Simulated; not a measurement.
# Zr3Sc: which structure is lowest, part 2 of 2

2 trial structures of Zr3Sc are relaxed, then compared.

DFT PBE, scalar-relativistic, plane waves, PAW.

**4. Relaxing cell and atoms (candidate A)**

input.yaml

```yaml
crystal:
  lattice:
    - [5.1759102679, 0.0, 0.0]
    - [0.0, 5.1759102679, 0.0]
    - [0.0, 0.0, 5.1759102679]
  atoms:
    - { symbol: Zr, position: [0.5, 0.0, 0.0] }
    - { symbol: Zr, position: [0.0, 0.5, 0.0] }
    - { symbol: Zr, position: [0.0, 0.0, 0.5] }
    - { symbol: Sc, position: [0.0, 0.0, 0.0] }
basis:
  ecutwfc: 420
kpoints:
  mp_grid: { grid: [10, 10, 10] }
hamiltonian:
  xc: pbe
scf:
  occupations: { method: gaussian, width: 0.1 }
output:
  forces: true
  stress: true
  eigenvalues: true
relax:
  adjacent_minimum: "off"
  f_tol: 0.01
  max_steps: 80
  cell: { stress_tol: 0.05 }
```

Started as:

```
$ dft run input.yaml --threads 1 --pin off --max-ram 2560MiB --backend cpu --events-out ev --progress --plain --runs-dir out
```

The log of the run (excerpt; [...] marks lines left out):

```text
Warning: RAYON_NUM_THREADS=1 ignored (pool sized by the plan → 1); use --threads N
[...]
Pseudopotentials: kind: paw
Pseudopotential: Zr, paw, valence charge 12, recommended cutoff 420 eV (normal), Zr.paw
Pseudopotential: Sc, paw, valence charge 11, recommended cutoff 420 eV (normal), Sc.paw
Functional definition: PBE
[...]
Crystal: 4 atoms, lattice volume = 138.663 Å³
Basis set: ecut = 420 eV, 2721 PW (Γ), exchange–correlation on 72×72×72 points (8 copies of the dense FFT grid, shifted against one another)
Bands: 29, of which v1, the nominal top of the filled ones, is band 24 counted from 1 (23 counted from 0)
Symmetry: 48 space group operations
Space group: Pm-3m (ITA 221), of the structure as read, at distance tolerance 5.2e-5 Å
k-points: 56 of 1000
[...]
SCF iter   1: F=—  HF=-14680.007199 eV  |F-HF|=—  |Δ(HF+E_count)|=         —  Δρ=6.66e-3  dr2=1.57e-1  ethr=1.77e-3  ⟨swp⟩=4.4  Hψ=6512  notcnv=0
[...]
       -0.001778       0.000000      -0.000000
        0.000000      -0.001778       0.000000
       -0.000000       0.000000      -0.001778
  P = ⅓ Tr σ = -0.0018 GPa (-0.018 kbar)
--- Band table (eV; the first three rows and the last of 56) ---
[...]
--- Relaxed structure (3 steps of the walk, 3 accepted, 1 SCFs on fresh bases) ---
  F+E_penalty+E_count = -14679.98355822 eV   max|allowed force component| = 2.820e-29 eV/Å   (the final SCF, on the basis selected at the relaxed cell)
  cell:  # Å, volume = 136.7443 Å³
    - [5.151927152331118, 8.9876730738071e-34, -6.419766481290786e-34]
    - [8.9876730738071e-34, 5.151927152331118, 0.0]
    - [-6.419766481290786e-34, 0.0, 5.151927152331118]
  atoms:
    - { symbol: Zr, position: [0.5000000000000001, -3.084370475446394e-47, -2.889793204551682e-47] }
    - { symbol: Zr, position: [-2.820301322089285e-47, 0.5000000000000001, 4.9352677951824707e-48] }
    - { symbol: Zr, position: [5.922846597564306e-47, 1.052269597758548e-46, 0.5000000000000001] }
    - { symbol: Sc, position: [-8.460459077455665e-47, -3.648572977152755e-47, -7.05038256454639e-49] }
```

Run time: 48 s. Hardware: 1 thread of Arm Neoverse V2, shared host; peak memory 0.5 GiB.

Step by step:

| step | E - E(step 1) (eV/cell) | largest force component (eV/Å) | pressure (GPa) | volume (Å³) |
| --- | --- | --- | --- | --- |
| 1 | 0.0000 | 0.0000 | -0.48 | 138.66 |
| 2 | -0.0031 | 0.0000 | 0.07 | 136.47 |
| 3 | -0.0031 | 0.0000 | 0.00 | 136.74 |
| 4 | -0.0029 | 0.0000 | 0.00 | 136.74 |

Step 1 is the start. Step 4 repeats the geometry before it on a plane-wave basis chosen anew for that cell, so its energy need not be comparable with the rows above.

|  | before | after | change |
| --- | --- | --- | --- |
| a (Å) | 5.176 | 5.152 | -0.5 % |
| b (Å) | 5.176 | 5.152 | -0.5 % |
| c (Å) | 5.176 | 5.152 | -0.5 % |
| volume (Å³/atom) | 34.67 | 34.19 | -1.4 % |
| shortest distance (Å) | 2.588 | 2.576 | -0.5 % |
| space group (0.01 Å) | Pm-3m | Pm-3m | same |

The run keeps the 48 symmetry operations of the start, so it could not have lowered the symmetry.

**5. Variant: basis.precision f64, eigensolver.kind davidson, preconditioner kerker_dos**

input.yaml

```yaml
crystal:
  lattice:
    - [5.1519271523, 0.0, 0.0]
    - [0.0, 5.1519271523, 0.0]
    - [0.0, 0.0, 5.1519271523]
  atoms:
    - { symbol: Zr, position: [0.5, 0.0, 0.0] }
    - { symbol: Zr, position: [0.0, 0.5, 0.0] }
    - { symbol: Zr, position: [0.0, 0.0, 0.5] }
    - { symbol: Sc, position: [0.0, 0.0, 0.0] }
basis:
  ecutwfc: 420
  precision: f64
kpoints:
  mp_grid: { grid: [10, 10, 10] }
hamiltonian:
  xc: pbe
scf:
  occupations: { method: gaussian, width: 0.1 }
  eigensolver: { kind: davidson }
  mixing: { preconditioner: kerker_dos }
output:
  forces: true
  eigenvalues: true
  stress: true
```

Started as:

```
$ dft run input.yaml --threads 1 --pin off --max-ram 2560MiB --backend cpu --events-out ev --progress --plain --runs-dir out
```

The log of the run (excerpt; [...] marks lines left out):

```text
Warning: RAYON_NUM_THREADS=1 ignored (pool sized by the plan → 1); use --threads N
[...]
Pseudopotentials: kind: paw
Pseudopotential: Zr, paw, valence charge 12, recommended cutoff 420 eV (normal), Zr.paw
Pseudopotential: Sc, paw, valence charge 11, recommended cutoff 420 eV (normal), Sc.paw
Functional definition: PBE
[...]
Crystal: 4 atoms, lattice volume = 136.744 Å³
Basis set: ecut = 420 eV, 2721 PW (Γ), exchange–correlation on 72×72×72 points (8 copies of the dense FFT grid, shifted against one another)
Bands: 29, of which v1, the nominal top of the filled ones, is band 24 counted from 1 (23 counted from 0)
Symmetry: 48 space group operations
Space group: Pm-3m (ITA 221), of the structure as read, at distance tolerance 5.2e-5 Å
k-points: 56 of 1000
[...]
SCF iter   1: F=—  HF=-14680.005507 eV  |F-HF|=—  |Δ(HF+E_count)|=         —  Δρ=6.54e-3  dr2=1.41e-1  ethr=1.77e-3  ⟨swp⟩=6.2  Hψ=6922  notcnv=0
[...]
SCF iter  11: F=-14679.983558 eV  HF=-14679.983558 eV  |F-HF|=1.62e-8  |Δ(HF+E_count)|=   2.44e-7  Δρ=2.71e-6  dr2=1.05e-8  ethr=3.26e-10  ⟨swp⟩=4.1  Hψ=3671  notcnv=0
[...]
SCF converged after 11 iterations
Free energy (F): -14679.983558 eV
[...]
E sigma→0 (E₀):  -14679.963117 eV
Entropy (-TS):   -0.040882 eV (-10.220 meV/atom)
Fermi energy:    7.606396 eV
[...]
--- Forces (eV/Å), atoms counted from 1 ---
  atom   1  Zr    -0.00000000    -0.00000000     0.00000000
  atom   2  Zr     0.00000000     0.00000000    -0.00000000
  atom   3  Zr     0.00000000     0.00000000     0.00000000
  atom   4  Sc    -0.00000000     0.00000000     0.00000000
[...]
--- Stress (GPa, compression-positive) ---
       -0.001808      -0.000000       0.000000
        0.000000      -0.001808       0.000000
        0.000000       0.000000      -0.001808
  P = ⅓ Tr σ = -0.0018 GPa (-0.018 kbar)
--- Band table (eV; the first three rows and the last of 56) ---
[...]
```

Run time: 18 s. Hardware: 1 thread of Arm Neoverse V2, shared host; peak memory 0.44 GiB.

```csv
run,ending,energy change,pressure (GPa),gap (eV),force (eV/Å),cycles,time
step 4,converged,0,0.0,0.00,0.00,-,48 s
variant,converged,0.0 meV/atom,0.0,0.00,0.00,11,18 s
```

The changed arithmetic precision, solver and mixing doesn't alter the result here (within 0.5 meV/atom).

**6. Candidate B: Cu3Au (L1_2) type (Pm-3m, No. 221)**

Symmetry: Pm-3m, No. 221, cubic system. The conventional cell has a = 4.537 Å, b = 4.537 Å, c = 4.537 Å, α = 90.00°, β = 90.00°, γ = 90.00°. Around Zr (site symmetry 4/mmm) lie 8 Zr at 3.21 Å and 4 Sc at 3.21 Å. Around Sc (site symmetry m-3m) lie 12 Zr at 3.21 Å.

```cif
data_structure
_symmetry_space_group_name_H-M 'Pm-3m'
_symmetry_Int_Tables_number 221
_cell_length_a 4.5373
_cell_length_b 4.5373
_cell_length_c 4.5373
_cell_angle_alpha 90.000
_cell_angle_beta 90.000
_cell_angle_gamma 90.000
_cell_volume 93.41
loop_
_atom_site_label
_atom_site_type_symbol
_atom_site_symmetry_multiplicity
_atom_site_Wyckoff_symbol
_atom_site_fract_x
_atom_site_fract_y
_atom_site_fract_z
_atom_site_occupancy
Zr1 Zr 3 c 0.00000 0.50000 0.50000 1
Sc1 Sc 1 a 0.00000 0.00000 0.00000 1
```

**7. Probe: one point at the start (candidate B)**

input.yaml

```yaml
crystal:
  lattice:
    - [4.5372628806, 0.0, 0.0]
    - [0.0, 4.5372628806, 0.0]
    - [0.0, 0.0, 4.5372628806]
  atoms:
    - { symbol: Zr, position: [0.0, 0.5, 0.5] }
    - { symbol: Zr, position: [0.5, 0.0, 0.5] }
    - { symbol: Zr, position: [0.5, 0.5, 0.0] }
    - { symbol: Sc, position: [0.0, 0.0, 0.0] }
basis:
  ecutwfc: 420
kpoints:
  mp_grid: { grid: [4, 4, 4] }
hamiltonian:
  xc: pbe
scf:
  occupations: { method: gaussian, width: 0.1 }
  lower_state_search: "off"
output:
  forces: true
  stress: true
  eigenvalues: true
```

Started as:

```
$ dft run input.yaml --threads 1 --pin off --max-ram 2560MiB --backend cpu --events-out ev --progress --plain --runs-dir out
```

The log of the run (excerpt; [...] marks lines left out):

```text
[...]
SCF converged after 6 iterations
Free energy (F): -14687.233237 eV
[...]
E sigma→0 (E₀):  -14687.214367 eV
Entropy (-TS):   -0.037739 eV (-9.435 meV/atom)
Fermi energy:    12.846653 eV
[...]
--- Forces (eV/Å), atoms counted from 1 ---
  atom   1  Zr     0.00000000     0.00000000    -0.00000000
  atom   2  Zr     0.00000000    -0.00000000    -0.00000000
  atom   3  Zr     0.00000000    -0.00000000    -0.00000000
  atom   4  Sc    -0.00000000    -0.00000000    -0.00000000
[...]
--- Stress (GPa, compression-positive) ---
       -0.450884       0.000000       0.000000
        0.000000      -0.450884       0.000000
        0.000000       0.000000      -0.450884
  P = ⅓ Tr σ = -0.4509 GPa (-4.509 kbar)
--- Band table (eV; the first three rows and the last of 10) ---
[...]
```

Run time: 1.7 s. Hardware: 1 thread of Arm Neoverse V2, shared host; peak memory 0.35 GiB.

From the probe: pressure -0.5 GPa, largest force 0.00 eV/Å, gap on this mesh none (metal). The gap decides the next run's mesh: 10×10×10 points.

**8. Full relaxation (candidate B)**

input.yaml: that of step 7 with these lines changed.

```diff
@@ -13,3 +13,3 @@
 kpoints:
-  mp_grid: { grid: [4, 4, 4] }
+  mp_grid: { grid: [10, 10, 10] }
 hamiltonian:
@@ -18,3 +18,2 @@
   occupations: { method: gaussian, width: 0.1 }
-  lower_state_search: "off"
 output:
@@ -23 +22,6 @@
   eigenvalues: true
+relax:
+  adjacent_minimum: "off"
+  f_tol: 0.01
+  max_steps: 80
+  cell: { stress_tol: 0.05 }
```

Started as:

```
$ dft run input.yaml --threads 1 --pin off --max-ram 2560MiB --backend cpu --events-out ev --progress --plain --runs-dir out
```

The log of the run (excerpt; [...] marks lines left out):

```text
Warning: RAYON_NUM_THREADS=1 ignored (pool sized by the plan → 1); use --threads N
[...]
Pseudopotentials: kind: paw
Pseudopotential: Zr, paw, valence charge 12, recommended cutoff 420 eV (normal), Zr.paw
Pseudopotential: Sc, paw, valence charge 11, recommended cutoff 420 eV (normal), Sc.paw
Functional definition: PBE
[...]
Crystal: 4 atoms, lattice volume = 93.408 Å³
Basis set: ecut = 420 eV, 1839 PW (Γ), exchange–correlation on 64×64×64 points (8 copies of the dense FFT grid, shifted against one another)
Bands: 29, of which v1, the nominal top of the filled ones, is band 24 counted from 1 (23 counted from 0)
Symmetry: 48 space group operations
Space group: Pm-3m (ITA 221), of the structure as read, at distance tolerance 4.5e-5 Å
k-points: 56 of 1000
[...]
SCF iter   1: F=—  HF=-14687.222574 eV  |F-HF|=—  |Δ(HF+E_count)|=         —  Δρ=3.14e-3  dr2=1.05e-2  ethr=1.77e-3  ⟨swp⟩=4.0  Hψ=5846  notcnv=0
[...]
--- Stress (GPa, compression-positive) ---
       -0.001728      -0.000000      -0.000000
        0.000000      -0.001728      -0.000000
       -0.000000      -0.000000      -0.001728
  P = ⅓ Tr σ = -0.0017 GPa (-0.017 kbar)
--- Band table (eV; the first three rows and the last of 56) ---
[...]
--- Relaxed structure (3 steps of the walk, 3 accepted, 1 SCFs on fresh bases) ---
  F+E_penalty+E_count = -14687.21951253 eV   max|allowed force component| = 1.072e-29 eV/Å   (the final SCF, on the basis selected at the relaxed cell)
  cell:  # Å, volume = 93.0022 Å³
    - [4.530689984721061, 2.2519337110152834e-34, 4.81482486096809e-35]
    - [1.6099570628862052e-34, 4.530689984721061, 1.6049416203226965e-35]
    - [-1.6049416203226965e-35, 1.6049416203226965e-35, 4.530689984721061]
  atoms:
    - { symbol: Zr, position: [-4.974252568245978e-37, 0.5, 0.5] }
    - { symbol: Zr, position: [0.5, 2.6252999665202977e-37, 0.5] }
    - { symbol: Zr, position: [0.5, 0.5, 2.763473648894073e-37] }
    - { symbol: Sc, position: [6.577067284414696e-36, -9.672157771107157e-38, -5.526947297965098e-38] }
```

It took 26 s on 1 thread of Arm Neoverse V2, shared host; peak memory 0.43 GiB.

Step by step:

| step | E - E(step 1) (eV/cell) | largest force component (eV/Å) | pressure (GPa) | volume (Å³) |
| --- | --- | --- | --- | --- |
| 1 | 0.0000 | 0.0000 | -0.35 | 93.41 |
| 2 | -0.0001 | 0.0000 | 0.33 | 92.62 |
| 3 | -0.0005 | 0.0000 | 0.00 | 93.00 |
| 4 | -0.0004 | 0.0000 | 0.00 | 93.00 |

Step 1 is the start. Step 4 repeats the geometry before it on a plane-wave basis chosen anew for that cell, so its energy need not be comparable with the rows above.

|  | before | after | change |
| --- | --- | --- | --- |
| a (Å) | 4.537 | 4.531 | -0.1 % |
| b (Å) | 4.537 | 4.531 | -0.1 % |
| c (Å) | 4.537 | 4.531 | -0.1 % |
| volume (Å³/atom) | 23.35 | 23.25 | -0.4 % |
| shortest distance (Å) | 3.208 | 3.204 | -0.1 % |
| space group (0.01 Å) | Pm-3m | Pm-3m | same |

Forces and stress were held to the start's 48 operations: a distortion of lower symmetry was not tested.

**9. Changed: mp_grid.shift [0.5, 0.5, 0.5], n_extra_bands 4**

input.yaml

```yaml
crystal:
  lattice:
    - [4.5306899847, 0.0, 0.0]
    - [0.0, 4.5306899847, 0.0]
    - [0.0, 0.0, 4.5306899847]
  atoms:
    - { symbol: Zr, position: [0.0, 0.5, 0.5] }
    - { symbol: Zr, position: [0.5, 0.0, 0.5] }
    - { symbol: Zr, position: [0.5, 0.5, 0.0] }
    - { symbol: Sc, position: [0.0, 0.0, 0.0] }
basis:
  ecutwfc: 420
kpoints:
  mp_grid: { grid: [10, 10, 10], shift: [0.5, 0.5, 0.5] }
hamiltonian:
  xc: pbe
scf:
  occupations: { method: gaussian, width: 0.1 }
  n_extra_bands: 4
output:
  forces: true
  eigenvalues: true
  stress: true
```

Started as:

```
$ dft run input.yaml --threads 1 --pin off --max-ram 2560MiB --backend cpu --events-out ev --progress --plain --runs-dir out
```

The log of the run (excerpt; [...] marks lines left out):

```text
Warning: RAYON_NUM_THREADS=1 ignored (pool sized by the plan → 1); use --threads N
scf.n_extra_bands = 4 over 24 filled bands (N_el = 47.0): the run solves 28 bands
[...]
Pseudopotentials: kind: paw
Pseudopotential: Zr, paw, valence charge 12, recommended cutoff 420 eV (normal), Zr.paw
Pseudopotential: Sc, paw, valence charge 11, recommended cutoff 420 eV (normal), Sc.paw
Functional definition: PBE
[...]
Crystal: 4 atoms, lattice volume = 93.002 Å³
Basis set: ecut = 420 eV, 1839 PW (Γ), exchange–correlation on 64×64×64 points (8 copies of the dense FFT grid, shifted against one another)
Bands: 28, of which v1, the nominal top of the filled ones, is band 24 counted from 1 (23 counted from 0)
Symmetry: 48 space group operations
Space group: Pm-3m (ITA 221), of the structure as read, at distance tolerance 4.5e-5 Å
k-points: 35 of 1000
[...]
SCF iter   1: F=—  HF=-14687.226085 eV  |F-HF|=—  |Δ(HF+E_count)|=         —  Δρ=3.29e-3  dr2=1.20e-2  ethr=1.77e-3  ⟨swp⟩=4.1  Hψ=3603  notcnv=0
[...]
SCF iter   6: F=-14687.222251 eV  HF=-14687.222251 eV  |F-HF|=1.79e-8  |Δ(HF+E_count)|=   3.26e-9  Δρ=4.88e-6  dr2=2.84e-8  ethr=2.13e-10  ⟨swp⟩=5.5  Hψ=4191  notcnv=0
[...]
SCF converged after 6 iterations
Free energy (F): -14687.222251 eV
[...]
E sigma→0 (E₀):  -14687.208495 eV
Entropy (-TS):   -0.027512 eV (-6.878 meV/atom)
Fermi energy:    12.915717 eV
[...]
--- Forces (eV/Å), atoms counted from 1 ---
  atom   1  Zr     0.00000000     0.00000000    -0.00000000
  atom   2  Zr     0.00000000    -0.00000000     0.00000000
  atom   3  Zr     0.00000000     0.00000000    -0.00000000
  atom   4  Sc    -0.00000000     0.00000000     0.00000000
[...]
--- Stress (GPa, compression-positive) ---
        0.040126       0.000000       0.000000
        0.000000       0.040126       0.000000
        0.000000       0.000000       0.040126
  P = ⅓ Tr σ = 0.0401 GPa (0.401 kbar)
--- Band table (eV; the first three rows and the last of 35) ---
[...]
```

Wall time 4.4 s (1 thread of Arm Neoverse V2, shared host); peak memory 0.38 GiB.

```csv
run,ending,energy change,pressure (GPa),gap (eV),force (eV/Å),cycles,time
step 8,converged,0,0.0,0.00,0.00,-,26 s
variant,converged,-0.7 meV/atom,0.0,0.00,0.00,6,4.4 s
```

Changing the k-point mesh and band count moves the energy by -0.7 meV/atom. Sampling errors of the energy have no fixed sign.

**10. What came out**

The summary covers parts 1 to 2.

Formation energies count from the elements, computed with the same settings in runs not shown here.

Rows marked E are candidates relaxed earlier by the same steps.

```
candidate                               start  space group at the end  atoms  volume (Å³/atom)  energy above the lowest (meV/atom)  gap on the mesh (eV)  formation energy (eV/atom)
        B  Cu3Au (L1_2) type (Pm-3m, No. 221)                   Pm-3m      4             23.25                                 0.0                  0.00                      +0.028
       E1   BiF3 (D0_3) type (Fm-3m, No. 225)                   Fm-3m      4             23.10                                81.1                  0.00                      +0.110
        A          ReO3 type (Pm-3m, No. 221)                   Pm-3m      4             34.19                              1809.8                  0.00                      +1.838
```

What this shows: B (Pm-3m) is lowest, 81 meV/atom under E1. The ranking holds among these candidates alone. The lowest formation energy here, +0.03 eV/atom, is positive, so the elements lie lower than the structures tried; another structure of the compound can lie lower.
